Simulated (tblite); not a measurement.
# CH4F2Ga− (SMILES F[CH2][GaH2-][F]): GFN1-xTB

We compute a structure relaxation of CH4F2Ga−. Input form: a Python script.

The calculation is run with tblite 0.8.0.

5 further runs of the same task are left out: 5 set aside as unsound or not needed.

## 1. Starting point

The species is CH4F2Ga− (8 atoms), meant as a singlet with charge -1. SMILES: `F[CH2][GaH2-][F]`. The shape comes from GFN2-xTB, which is rough for such elements, and wasn't checked as a minimum. This is one conformer, not always the lowest. The run starts from this shape.

Bond lengths: F1–C2 1.417 Å, C2–Ga3 2.051 Å, Ga3–F4 1.797 Å, C2–H5 1.102 Å, C2–H6 1.103 Å, Ga3–H7 1.567 Å, Ga3–H8 1.567 Å. Some angles: F1–C2–Ga3 110.9°, C2–Ga3–F4 102.9°, F1–C2–H5 104.4°, F1–C2–H6 104.3°, Ga3–C2–H5 115.1°, Ga3–C2–H6 115.0°, C2–Ga3–H7 114.3°, C2–Ga3–H8 114.4°, F4–Ga3–H7 106.4°, F4–Ga3–H8 106.5°.

## 2. A geometry optimisation at GFN1-xTB

The input, molecule.xyz:

```xyz
8
start geometry
F     -1.001280     1.544870     0.927400
C     -0.247750     1.017440    -0.150380
Ga     0.211860    -0.955190     0.174560
F      1.162730    -1.392610    -1.286690
H     -0.868650     1.212810    -1.040050
H      0.622020     1.690610    -0.230960
H      1.149320    -1.205100     1.404690
H     -1.028240    -1.912830     0.201440
```

The input, run.py:

```python
import json
import numpy as np
from tblite.interface import Calculator
from tblite.interface import symbols_to_numbers
from scipy.optimize import minimize

symbols = list(map(str, np.loadtxt("molecule.xyz", skiprows=2, usecols=0, dtype=str, ndmin=1)))
numbers = np.array(symbols_to_numbers(symbols))
positions = np.loadtxt("molecule.xyz", skiprows=2, usecols=(1, 2, 3), ndmin=2) / 0.529177210903

tb = Calculator("GFN1-xTB", numbers, positions, charge=-1, uhf=0)
tb.set("verbosity", 0)
tb.set("accuracy", 0.01)
last, frames, energies, grads = [None], [], [], []

def fun(x):
    tb.update(x.reshape(-1, 3))
    last[0] = tb.singlepoint(last[0])
    return float(last[0].get('energy')), last[0].get('gradient').ravel()

def show(x):
    e, g = fun(x)
    frames.append(x.reshape(-1, 3).tolist())
    energies.append(e)
    grads.append(g.reshape(-1, 3).tolist())
    print(f"{len(energies) - 1:4d} {e:16.9f} {np.abs(g).max():12.3e} {np.linalg.norm(g):12.3e}")

print("step      energy/Eh       max grad     grad norm")
show(positions.ravel())
opt = minimize(fun, positions.ravel(), jac=True, method="BFGS", callback=show, options={"gtol": 3e-05, "maxiter": 500})
print("converged:", opt.success, "-", opt.message)
fun(opt.x)
wfn = last[0]
final = opt.x.reshape(-1, 3)
print("final geometry (angstrom)")
for s, p in zip(symbols, final * 0.529177210903):
    print(f"{s:<2} {p[0]:12.6f} {p[1]:12.6f} {p[2]:12.6f}")
print(f"Energy: {wfn.get('energy'):.8f} Eh")
eps = np.atleast_2d(wfn.get("orbital-energies")) * 27.211386
occ = np.atleast_2d(wfn.get("orbital-occupations"))
filled = occ.sum(axis=0) if eps.shape[0] == 1 else occ[0]
homo = np.nonzero(filled > 0.5)[0].max()
print("  MO   occupation   energy/eV")
for i in range(max(0, homo - 4), min(eps.shape[1], homo + 5)):
    print(f"{i + 1:4d} {filled[i]:10.4f} {eps[0, i]:12.4f}")
mu = wfn.get("dipole") * 2.541746
print(f"|mu|: {np.linalg.norm(mu):.4f} D, components " + " ".join(f"{c:.4f}" for c in mu))
q = wfn.get("charges")
print("Charges:", " ".join(f"{s}{i + 1}={c:+.4f}" for i, (s, c) in enumerate(zip(symbols, q))))
out = {k: np.asarray(wfn.get(k)).tolist() for k in ("energy", "gradient", "charges", "dipole", "orbital-energies", "orbital-occupations")}
out.update(symbols=symbols, positions=(positions * 0.529177210903).tolist(), final=final.tolist(), frames=frames, step_energies=energies, grads=grads, success=bool(opt.success))
json.dump(out, open("results.json", "w"))
```

The run is started by

```sh
$ python run.py
```

What it wrote:

```text
step      energy/Eh       max grad     grad norm
   0    -16.174959995    6.358e-03    1.256e-02
   1    -16.175101745    5.126e-03    1.018e-02
   2    -16.175325841    3.137e-03    6.697e-03
   3    -16.175480345    2.150e-03    5.769e-03
   4    -16.175516275    1.867e-03    5.023e-03
   5    -16.175564114    1.496e-03    3.209e-03
   6    -16.175581733    1.182e-03    2.523e-03
   7    -16.175591706    1.050e-03    2.056e-03
   8    -16.175597956    8.149e-04    1.679e-03
   9    -16.175602971    9.335e-04    1.696e-03
  10    -16.175609637    1.011e-03    2.104e-03
  11    -16.175619019    1.168e-03    2.504e-03
  12    -16.175629097    1.064e-03    2.293e-03
  13    -16.175636081    7.337e-04    1.582e-03
  14    -16.175639717    6.761e-04    1.238e-03
  15    -16.175642288    5.385e-04    1.227e-03
  16    -16.175644953    5.605e-04    1.180e-03
  17    -16.175647148    4.592e-04    1.037e-03
  18    -16.175648987    6.970e-04    1.036e-03
  19    -16.175651199    7.696e-04    1.227e-03
  20    -16.175654272    6.412e-04    1.416e-03
  21    -16.175657395    6.837e-04    1.246e-03
  22    -16.175659359    4.469e-04    8.219e-04
  23    -16.175660312    3.407e-04    6.740e-04
  24    -16.175661138    4.192e-04    7.484e-04
  25    -16.175662349    3.816e-04    8.738e-04
  26    -16.175663694    4.831e-04    8.633e-04
  27    -16.175664860    3.984e-04    7.626e-04
  28    -16.175665862    4.379e-04    7.485e-04
  29    -16.175666939    5.285e-04    7.731e-04
  30    -16.175667879    3.834e-04    6.180e-04
  31    -16.175668301    1.246e-04    2.793e-04
  32    -16.175668376    3.603e-05    7.683e-05
  33    -16.175668384    2.282e-05    5.047e-05
converged: True - Optimization terminated successfully.
final geometry (angstrom)
F     -1.013201     1.606922     0.910416
C     -0.252827     1.013517    -0.137064
Ga     0.201595    -0.983353     0.211113
F      1.159056    -1.363718    -1.298993
H     -0.859359     1.209276    -1.040720
H      0.619302     1.685885    -0.237353
H      1.184953    -1.224206     1.410928
H     -1.039510    -1.944324     0.181682
Energy: -16.17566838 Eh
  MO   occupation   energy/eV
   9     2.0000      -7.7170
  10     2.0000      -7.6096
  11     2.0000      -7.3987
  12     2.0000      -6.7608
  13     2.0000      -6.1920
  14     0.0000       1.2243
  15     0.0000       1.7407
  16     0.0000       2.3156
  17     0.0000       2.9777
|mu|: 3.8386 D, components -1.1483 3.6615 -0.0973
Charges: F1=-0.3452 C2=+0.0713 Ga3=+0.1176 F4=-0.4699 H5=-0.0157 H6=-0.0156 H7=-0.1712 H8=-0.1713
```

Wall time 2.8 s (1 thread of Intel Xeon at 2.50GHz (Skylake/Cascade Lake), shared host); peak memory 0.084 GiB.

The path in brief:

```tsv
step	energy from the first frame kept (eV)	largest force (eV/Å)
0	0.0000	0.4214
2	-0.0100	0.2070
4	-0.0151	0.1148
6	-0.0169	0.0723
8	-0.0174	0.0479
10	-0.0177	0.0586
12	-0.0182	0.0692
14	-0.0185	0.0370
16	-0.0186	0.0407
18	-0.0187	0.0386
20	-0.0189	0.0410
22	-0.0190	0.0320
24	-0.0191	0.0286
26	-0.0191	0.0284
28	-0.0192	0.0246
30	-0.0193	0.0257
32	-0.0193	0.0020
33	-0.0193	0.0013
```

After the run. Bond lengths: F1–C2 1.424 Å, C2–Ga3 2.077 Å, Ga3–F4 1.828 Å, C2–H5 1.106 Å, C2–H6 1.106 Å, Ga3–H7 1.570 Å, Ga3–H8 1.570 Å. Some angles: F1–C2–Ga3 113.2°, C2–Ga3–F4 100.1°, F1–C2–H5 103.6°, F1–C2–H6 103.6°, Ga3–C2–H5 115.3°, Ga3–C2–H6 115.3°, C2–Ga3–H7 114.4°, C2–Ga3–H8 114.4°, F4–Ga3–H7 105.7°, F4–Ga3–H8 105.7°.

## 3. Outcome

At GFN1-xTB:

| quantity | value |
| --- | --- |
| total energy at the end | -16.17567 Eh |
| HOMO energy | -6.19 eV |
| LUMO energy | 1.22 eV |
| HOMO–LUMO gap | 7.42 eV |

In words: At the final geometry: Bond lengths: F1–C2 1.424 Å, C2–Ga3 2.077 Å, Ga3–F4 1.828 Å, C2–H5 1.106 Å, C2–H6 1.106 Å, Ga3–H7 1.570 Å, Ga3–H8 1.570 Å. Some angles: F1–C2–Ga3 113.2°, C2–Ga3–F4 100.1°, F1–C2–H5 103.6°, F1–C2–H6 103.6°, Ga3–C2–H5 115.3°, Ga3–C2–H6 115.3°, C2–Ga3–H7 114.4°, C2–Ga3–H8 114.4°, F4–Ga3–H7 105.7°, F4–Ga3–H8 105.7°. The optimisation took 33 steps and changed the energy by -0.019 eV. Mulliken charges run from -0.47 on F4 to +0.12 on Ga3.
